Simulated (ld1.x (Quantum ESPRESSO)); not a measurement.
# Pseudopotential generation for Tb: TM semilocal, LDA (PZ)

Do these settings give a usable potential? It is generated, then checked for transferability, scattering, ghosts and hardness.

Program: ld1.x (Quantum ESPRESSO) 7.5. Reference atom: LDA (PZ), scalar-relativistic, spherical and spin-unpolarised. All values are calculated.

## (1) Starting point

The settings as typed:

* element: terbium (Tb, Z = 65)
* type: norm-conserving Troullier–Martins (semilocal form)
* frozen core: [Kr] 4d10 5s2
* valence charge: 17
* reference configuration: 4f9 5p6 5d0 6s1 6p0 (charge +1)
* partial waves: 6s (bound): rc 3.40 bohr; 5p (bound): rc 1.35 bohr; 5d (bound, empty): rc 3.60 bohr; 4f (bound): rc 0.80 bohr
* local potential: the f channel
* core correction: not asked for

An earlier all-electron run gives the scale for the radii.

All-electron outer shells of the reference configuration (LDA (PZ), scalar-relativistic, ld1.x):

| shell | level (eV) | outermost node (bohr) | outermost maximum (bohr) |
| --- | --- | --- | --- |
| 4d | -153.20 | 0.26 | 0.55 |
| 5s | -54.12 | 0.64 | 1.18 |
| 5p | -31.42 | 0.69 | 1.35 |
| 4f | -9.67 | – | 0.56 |
| 6s | -9.01 | 1.59 | 3.24 |
| 5d | -7.22 | 0.78 | 2.04 |
| 6p | -5.54 | 1.92 | 4.21 |

## (2) Generation

Tb.in

```
 &input
   title='Tb', zed=65., rel=1, dft='PZ', iswitch=3,
   config='[Xe] 4f9 5d0 6s1 6p0',
   nld=4, rlderiv=3.90, eminld=-4.0, emaxld=5.0, deld=0.02
 /
 &inputp
   pseudotype=1, tm=.true., lloc=3,
   nlcc=.false.,
   file_pseudopw='Tb.pp', file_wfcaegen='ae.wfc', file_wfcncgen='nc.wfc'
 /
4
6S  1  0   1.00   0.00  3.40  3.40  0.0
5P  2  1   6.00   0.00  1.35  1.35  0.0
5D  3  2   0.00   0.00  3.60  3.60  0.0
4F  4  3   9.00   0.00  0.80  0.80  0.0
 &test
   configts(1)='4f9 5p6 5d0 6s1 6p0'
 /
```

Run with:

```console
$ ld1.x < Tb.in > Tb.out
```

What the program wrote to Tb.out (without the banner and most projector matrices):

```text
     Program LD1 v.7.5
     --------------------------- All-electron run ----------------------------

     Tb
     scalar relativistic calculation

     atomic number is 65.00
     dft =PZ   lsd =0 sic =0 latt =0  beta=0.20 tr2=1.0E-14
     Exchange-correlation= PZ
                           (   1   1   0   0   0   0   0)
     mesh =1263 r(mesh) =  99.54529 a.u. xmin = -7.00 dx = 0.01250
     1 Ry =  13.60569312 eV, c = 137.03599908

     n l     nl                  e(Ry)          e(Ha)          e(eV)
     1 0     1S 1( 2.00)     -3808.7237     -1904.3618    -51820.3253
     2 0     2S 1( 2.00)      -631.8394      -315.9197     -8596.6126
     2 1     2P 1( 6.00)      -561.7284      -280.8642     -7642.7040
     3 0     3S 1( 2.00)      -140.4635       -70.2318     -1911.1038
     3 1     3P 1( 6.00)      -118.8434       -59.4217     -1616.9469
     4 0     4S 1( 2.00)       -28.1562       -14.0781      -383.0847
     4 1     4P 1( 6.00)       -21.0346       -10.5173      -286.1906
     3 2     3D 1(10.00)       -90.6172       -45.3086     -1232.9095
     5 0     5S 1( 2.00)        -3.9777        -1.9889       -54.1195
     5 1     5P 1( 6.00)        -2.3094        -1.1547       -31.4207
     4 2     4D 1(10.00)       -11.2602        -5.6301      -153.2022
     4 3     4F 1( 9.00)        -0.7107        -0.3554        -9.6701
     5 2     5D 1( 0.00)        -0.5306        -0.2653        -7.2187
     6 0     6S 1( 1.00)        -0.6622        -0.3311        -9.0100
     6 1     6P 1( 0.00)        -0.4073        -0.2036        -5.5414

     final scf error:  5.3E-15 reached in  34 iterations

     Etot =  -23401.967713 Ry,  -11700.983857 Ha, -318399.991180 eV

     Ekin =   25183.632618 Ry,   12591.816309 Ha,  342640.777123 eV
     Encl =  -57178.137894 Ry,  -28589.068947 Ha, -777948.197526 eV
     Eh   =    9088.503983 Ry,    4544.251991 Ha,  123655.396137 eV
     Exc  =    -495.966420 Ry,    -247.983210 Ha,   -6747.966914 eV

     normalization and overlap integrals

     s(1S/1S) =  1.000000  <r> =   0.0215  <r2> =    0.0006  r(max) =   0.0136
     s(2S/2S) =  1.000000  <r> =   0.0916  <r2> =    0.0099  r(max) =   0.0772
     s(2P/2P) =  1.000000  <r> =   0.0809  <r2> =    0.0080  r(max) =   0.0632
     s(3S/3S) =  1.000000  <r> =   0.2396  <r2> =    0.0656  r(max) =   0.2205
     s(3P/3P) =  1.000000  <r> =   0.2383  <r2> =    0.0658  r(max) =   0.2150
     s(4S/4S) =  1.000000  <r> =   0.5418  <r2> =    0.3314  r(max) =   0.5031
     s(4P/4P) =  1.000000  <r> =   0.5740  <r2> =    0.3750  r(max) =   0.5289
     s(3D/3D) =  1.000000  <r> =   0.2166  <r2> =    0.0551  r(max) =   0.1761
     s(5S/5S) =  1.000000  <r> =   1.3254  <r2> =    1.9797  r(max) =   1.1772
     s(5P/5P) =  1.000000  <r> =   1.5705  <r2> =    2.8110  r(max) =   1.3507
     s(4D/4D) =  1.000000  <r> =   0.6241  <r2> =    0.4525  r(max) =   0.5491
     s(4F/4F) =  1.000000  <r> =   0.9018  <r2> =    1.1229  r(max) =   0.5561
     s(5D/5D) =  1.000000  <r> =   2.7826  <r2> =    9.3146  r(max) =   2.0403
     s(6S/6S) =  1.000000  <r> =   3.7139  <r2> =   15.5057  r(max) =   3.2401
     s(6P/6P) =  1.000000  <r> =   4.7652  <r2> =   25.5412  r(max) =   4.2127

     ------------------------ End of All-electron run ------------------------

     --------------------- Generating NC pseudopotential ---------------------

      Generating local pot.: lloc=3, matching radius rcloc =   0.8000

      Wfc   6S  rcut= 3.406  Using Troullier-Martins method

      Wfc   5P  rcut= 1.351  Using Troullier-Martins method

      Wfc   5D  rcut= 3.581  Using Troullier-Martins method

     ------------------- End of pseudopotential generation -------------------

     [... the all-electron block is printed once more ...]


     Computing logarithmic derivative in   3.88406

       Warning: n=3, l=1 expected 1 nodes, found 0
       Setting wfc to zero for this iteration
       (This warning will only be printed once per wavefunction)

     Computing logarithmic derivative in   3.88406
     Computing the partial wave expansion
     R is outside the sphere for l=    0 j= 0.00
     R is outside the sphere for l=    1 j= 0.00
     R is outside the sphere for l=    2 j= 0.00
       no projector for channel:   3

     ---------------------- Testing the pseudopotential ----------------------

     Tb
     scalar relativistic calculation

     atomic number is 65.00   valence charge is 17.00
     dft =PZ   lsd =0 sic =0 latt =0  beta=0.20 tr2=1.0E-14
     mesh =1263 r(mesh) =  99.54529 xmin = -7.00 dx = 0.01250

     n l     nl             e AE (Ry)        e PS (Ry)    De AE-PS (Ry)
     4 3     4F   1( 9.00)       -0.71074       -0.71034       -0.00040
     2 1     5P   1( 6.00)       -2.30938       -2.30939        0.00001
     3 2     5D   1( 0.00)       -0.53056       -0.53057        0.00000
     1 0     6S   1( 1.00)       -0.66222       -0.66222        0.00000
     3 1     6P   1( 0.00)       -0.40729       -0.12219       -0.28510  !

     eps = 6.2E-15  iter = 20

     Etot =  -23401.967713 Ry,  -11700.983857 Ha, -318399.991180 eV
     Etotps =  -200.505155 Ry,    -100.252577 Ha,   -2728.011605 eV

     Ekin =     342.618632 Ry,     171.309316 Ha,    4661.563971 eV
     Encl =    -720.349524 Ry,    -360.174762 Ha,   -9800.854563 eV
     Ehrt =     186.622074 Ry,      93.311037 Ha,    2539.122664 eV
     Ecxc =     -22.392363 Ry,     -11.196182 Ha,    -304.663626 eV
     Epseu=      12.996027 Ry,       6.498013 Ha,     176.819949 eV

     ---------------------- End of pseudopotential test ----------------------
```

It took 13 s on 1 thread, shared host. This counts the later configuration tests of the new file too.

All-electron and pseudo partial waves u(r) = r·R(r), from the program's wave files:

| r (bohr) | 4f AE | 4f PS |
| --- | --- | --- |
| 0.180 | 0.3258 | 0.1532 |
| 0.360 | 0.8897 | 0.8868 |
| 0.540 | 1.0651 | 1.1088 |
| 0.720 | 1.0020 | 1.0024 |
| 0.900 | 0.8673 | 0.8673 |
| 1.080 | 0.7282 | 0.7282 |
| 1.260 | 0.6054 | 0.6054 |
| 1.440 | 0.5026 | 0.5026 |
| 1.620 | 0.4184 | 0.4184 |
| 1.800 | 0.3498 | 0.3498 |
| 1.980 | 0.2940 | 0.2940 |
| 2.160 | 0.2483 | 0.2483 |
| 2.340 | 0.2106 | 0.2106 |
| 2.520 | 0.1794 | 0.1794 |
| 2.700 | 0.1535 | 0.1535 |
| 2.880 | 0.1317 | 0.1317 |
| 3.060 | 0.1134 | 0.1134 |
| 3.240 | 0.0979 | 0.0979 |
| 3.420 | 0.0848 | 0.0848 |
| 3.600 | 0.0735 | 0.0735 |
| 3.780 | 0.0639 | 0.0639 |
| 3.960 | 0.0556 | 0.0556 |
| 4.140 | 0.0484 | 0.0484 |
| 4.320 | 0.0422 | 0.0422 |
| 4.500 | 0.0368 | 0.0368 |
| 4.680 | 0.0321 | 0.0321 |

(Part 1 of 2 ends here.)
